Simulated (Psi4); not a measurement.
# GeH3 (SMILES [GeH3]): U-wB97X/def2-TZVPP

What is the energy change on altering one bond length of GeH3 at U-wB97X/def2-TZVPP? 

The results are computed with Psi4 1.11.

3 further runs of the same task are left out: 1 that didn't finish, 2 set aside as unsound or not needed. Runs told in other sessions of the task aren't counted.

### Step 1. The molecule

GeH3 has 4 atoms, charge 0, and is taken as a doublet. As SMILES, `[GeH3]`. The coordinates come from a PBE0-D4/def2-TZVP relaxation.

Bond lengths: Ge1–H2 1.539 Å, Ge1–H3 1.539 Å, Ge1–H4 1.539 Å. Angles: H2–Ge1–H3 111.1°, H2–Ge1–H4 111.1°, H3–Ge1–H4 111.1°.

### Step 2. The energy at U-wB97X/def2-TZVPP

Input file calc.py:

```python
import psi4

psi4.set_memory('2200 MB')
psi4.set_num_threads(1)
psi4.set_output_file('output.dat', False)

mol = psi4.geometry("""
0 2
Ge     0.40553523    -0.23791652    -0.47129770
H      1.99366106     0.20711398     1.92430811
H     -1.66825022    -2.22212895    -0.00018897
H     -0.73094607     2.25293149    -1.45282144
units au
symmetry c1
no_reorient
no_com
""")

options = {'basis': 'def2-TZVPP', 'reference': 'uks', 'puream': True, 'e_convergence': 1e-09, 'd_convergence': 1e-08, 'scf_type': 'pk', 'dft_radial_points': 99, 'dft_spherical_points': 590, 'maxiter': 100}
psi4.set_options(options)

result, w = psi4.energy("wb97x", molecule=mol, return_wfn=True)
psi4.oeprop(w, "DIPOLE", "LOWDIN_CHARGES", "WIBERG_LOWDIN_INDICES", title="WB97X")
print(f'wb97x energy: {result:.10f} Eh')
```

On the command line:

```
$ python calc.py
```

output.dat:

```text
[...]
  Running in c1 symmetry.
[...]
  Nuclear repulsion =   33.632092844370980
[...]
  Multiplicity = 2
[...]
  Nalpha       = 18
  Nbeta        = 17
[...]
    Number of basis functions: 90
[...]
   @UKS iter   1: -2077.24284514620058   -1.97504e+00   3.39353e-02 ADIIS/DIIS
[...]
   @UKS iter  12: -2078.78609112751610   -4.54747e-12   3.13394e-09 DIIS
[...]
   @S^2 Observed:                7.511687448E-01
[...]
    Orbital Energies [Eh]
    ---------------------
    Alpha Occupied:
       1A   -398.550082     2A    -49.803962     3A    -44.327043
       4A    -44.324658     5A    -44.324658     6A     -6.316652
       7A     -4.494493     8A     -4.489345     9A     -4.489345
      10A     -1.322597    11A     -1.322124    12A     -1.322124
      13A     -1.318559    14A     -1.318558    15A     -0.680252
      16A     -0.453292    17A     -0.453290    18A     -0.307772
    Alpha Virtual:
      19A      0.108638    20A      0.127351    21A      0.127353
      22A      0.231480    23A      0.255289    24A      0.255289
      25A      0.279528    26A      0.279529    27A      0.379318
[...]
  @UKS Final Energy: -2078.78609112751610
   => Energetics <=
    Nuclear Repulsion Energy =             33.6320928443709803
    One-Electron Energy =               -2963.0724715786118395
    Two-Electron Energy =                 913.6515475396215606
    DFT Exchange-Correlation Energy =     -62.9972599328969594
    Empirical Dispersion Energy =           0.0000000000000000
    VV10 Nonlocal Energy =                  0.0000000000000000
    Total Energy =                      -2078.7860911275161016
  UHF NO Occupations:
  HONO-2 :   16  A 1.9999028
  HONO-1 :   17  A 1.9996404
[...]
 Multipole Moments:
 ------------------------------------------------------------------------------------
     Multipole            Electronic (a.u.)      Nuclear  (a.u.)        Total (a.u.)
 ------------------------------------------------------------------------------------
 L = 1.  Multiply by 2.5417464519 to convert [e a0] to [Debye]
 Dipole X            :        -12.5741007           12.5715921           -0.0025086
 Dipole Y            :          7.3769043           -7.3754121            0.0014922
 Dipole Z            :         14.6131661          -14.6102287            0.0029374
 Magnitude           :                                                    0.0041410
[...]
```

The script printed:

```text
wb97x energy: -2078.7860911275 Eh
```

It took 18 s on 1 thread of AMD EPYC 7R32 (Zen 2), shared host; peak memory 0.95 GiB.

### Step 3. The distorted shape: energy and forces at U-wB97X/def2-TZVPP

Input file geh3.py:

```python
import psi4

psi4.set_memory('2200 MB')
psi4.set_num_threads(1)
psi4.core.set_output_file('psi4.out', False)

mol = psi4.geometry("""
0 2
Ge     0.304821    -0.323639    -0.171480
H      1.145221    -0.088139     1.096220
H     -0.792579    -1.373639     0.077820
H     -0.386800     1.192200    -0.768800
symmetry c1
no_reorient
no_com
""")

options = {'basis': 'def2-TZVPP', 'reference': 'uks', 'puream': True, 'e_convergence': 1e-09, 'd_convergence': 1e-08, 'scf_type': 'pk', 'dft_radial_points': 99, 'dft_spherical_points': 590, 'maxiter': 100}
psi4.set_options(options)

e_tot, wfn = psi4.gradient("wb97x", molecule=mol, return_wfn=True)
psi4.oeprop(wfn, "LOWDIN_CHARGES", "MULLIKEN_CHARGES", "DIPOLE", title="WB97X")
print('gradient / Eh bohr^-1')
print(e_tot.np.round(6))
print(f'energy = {wfn.energy():.10f} Eh')
```

On the command line:

```
$ python geh3.py
```

psi4.out (excerpt; [...] marks lines left out):

```text
[...]
  Running in c1 symmetry.
[...]
  Nuclear repulsion =   32.167327844670794
[...]
  Multiplicity = 2
[...]
  Nalpha       = 18
  Nbeta        = 17
[...]
    Number of basis functions: 90
[...]
   @UKS iter   1: -2077.19061989307056   -2.03976e+00   3.40205e-02 ADIIS/DIIS
[...]
   @UKS iter  13: -2078.77370794796434   -1.31877e-11   5.50150e-09 DIIS
[...]
   @S^2 Observed:                7.513490924E-01
[...]
  @UKS Final Energy: -2078.77370794796434
   => Energetics <=
    Nuclear Repulsion Energy =             32.1673278446707940
    One-Electron Energy =               -2959.9743935813175995
    Two-Electron Energy =                 911.9986034845521772
    DFT Exchange-Correlation Energy =     -62.9652456958695197
    Empirical Dispersion Energy =           0.0000000000000000
    VV10 Nonlocal Energy =                  0.0000000000000000
    Total Energy =                      -2078.7737079479643398
  UHF NO Occupations:
  HONO-2 :   16  A 1.9998190
  HONO-1 :   17  A 1.9996425
[...]
  -Total Gradient:
     Atom            X                  Y                   Z
    ------   -----------------  -----------------  -----------------
       1        0.016039650919    -0.038052274659     0.017539364831
       2        0.001129808501    -0.001100763571     0.000039721121
       3        0.000629507434    -0.001436527270    -0.000215138773
       4       -0.017813945140     0.040557362705    -0.017294961918
[...]
 Multipole Moments:
 ------------------------------------------------------------------------------------
     Multipole            Electronic (a.u.)      Nuclear  (a.u.)        Total (a.u.)
 ------------------------------------------------------------------------------------
 L = 1.  Multiply by 2.5417464519 to convert [e a0] to [Debye]
 Dipole X            :        -18.3175040           18.3683534            0.0508494
 Dipole Y            :         19.9477414          -20.0802789           -0.1325375
 Dipole Z            :          9.6744019           -9.6038149            0.0705869
 Magnitude           :                                                    0.1585382
[...]
  Mulliken Charges: (a.u.)
   Center  Symbol    Alpha    Beta     Spin     Total
       1    GE    16.41319 15.58477  0.82842  0.00204
       2     H     0.51509  0.46156  0.05353  0.02335
       3     H     0.51510  0.46157  0.05353  0.02333
[...]
```

The script printed:

```text
gradient / Eh bohr^-1
[[ 1.6040e-02 -3.8052e-02  1.7539e-02]
 [ 1.1300e-03 -1.1010e-03  4.0000e-05]
 [ 6.3000e-04 -1.4370e-03 -2.1500e-04]
 [-1.7814e-02  4.0557e-02 -1.7295e-02]]
energy = -2078.7737079480 Eh
```

Run time: 28 s. Hardware: 1 thread of AMD EPYC 7R32 (Zen 2), shared host; peak memory 0.94 GiB.

### Step 4. Outcome

At U-wB97X/def2-TZVPP:

| quantity | value |
| --- | --- |
| first shape: total energy | -2078.78609 Eh |
| first shape: dipole moment | 0.01 D |
| first shape: HOMO energy (highest over α and β) | -8.37 eV |
| first shape: LUMO energy (lowest over α and β) | -1.45 eV |
| first shape: ⟨S²⟩ | 0.751 |
| distorted shape: total energy | -2078.77371 Eh |
| distorted shape: dipole moment | 0.40 D |
| distorted shape: HOMO energy (highest over α and β) | -8.45 eV |
| distorted shape: LUMO energy (lowest over α and β) | -1.56 eV |
| distorted shape: ⟨S²⟩ | 0.751 |
| distorted shape: largest force on an atom | 2.445 eV/Å |
| energy change with the Ge1–H4 bond stretched from 1.539 to 1.770 Å | 0.337 eV |

In words: With the Ge1–H4 bond stretched from 1.539 to 1.770 Å the energy rises by 0.34 eV (7.8 kcal/mol). The first shape isn't relaxed at this level, so the change isn't measured from a minimum. With no_com the log's rotational constants are taken about the origin, not the centre of mass, so they aren't the molecule's.
